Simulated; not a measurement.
# VN: the cost of one run

Program: an electronic-structure code. Level of theory: DFT PBE, scalar-relativistic. These are calculated values, not measurements.

### 1 Starting point

The structure is cubic, space group Fm-3m (No. 225). Conventional cell: a = 4.128 Å, b = 4.128 Å, c = 4.128 Å, α = 90.00°, β = 90.00°, γ = 90.00°. V (site symmetry m-3m) is surrounded by 6 N at 2.06 Å. Around N (site symmetry m-3m) lie 6 V at 2.06 Å.

As a file:

```xyz
2
Lattice="0.0000 2.0640 2.0640 2.0640 0.0000 2.0640 2.0640 2.0640 0.0000" Properties=species:S:1:pos:R:3 pbc="T T T"
V     0.0000    0.0000    0.0000
N     2.0640    2.0640    2.0640
```

Atoms are numbered in the order of the input: V1, N2.

### 2 The deformed structure

Space group Fm-3m before, R-3m after.

### 3 Full-potential LAPW

input.yaml reads:

```yaml
crystal:
  lattice:
    - [0.04128, 2.08464, 2.08464]
    - [2.08464, 0.04128, 2.08464]
    - [2.08464, 2.08464, 0.04128]
  atoms:
    - { symbol: V, position: [0.0, 0.0, 0.0], spin: 1.5 }
    - { symbol: "N", position: [0.5, 0.5, 0.5] }
magnetization:
  spin_polarized: true
kpoints:
  mp_grid: { grid: [14, 14, 14] }
  band_path:
    path:
      - [0.0, 0.0, 0.0]
      - [0.5, 0.5, 0.5]
      - [0.2451701269, 0.5, 0.7548298731]
      - [-0.2451701269, 0.2451701269, 0.5]
      - [0.0, 0.0, 0.5]
      - [0.0, 0.0, 0.0]
      - [-0.3725850634, 0.0, 0.3725850634]
      - [0.0, 0.3725850634, 0.6274149366]
      - [0.0, 0.5, 0.5]
    npoints: 5
scf:
  occupations: { method: fermi_dirac, width: 0.08 }
hamiltonian:
  xc: pbe
  pseudopotentials: { kind: all_electron, lapw: { basis_error: 0.001 } }
output:
  forces: true
  stress: true
  eigenvalues: true
```

Run with:

```
> dft run input.yaml --threads 1 --pin off --max-ram 3072MiB --backend cpu --events-out ev --progress --plain --runs-dir out
```

What time and memory should one allow on 1 thread of Arm Neoverse V1, shared host?

About 2.1 min, with a peak of 0.93 GiB.
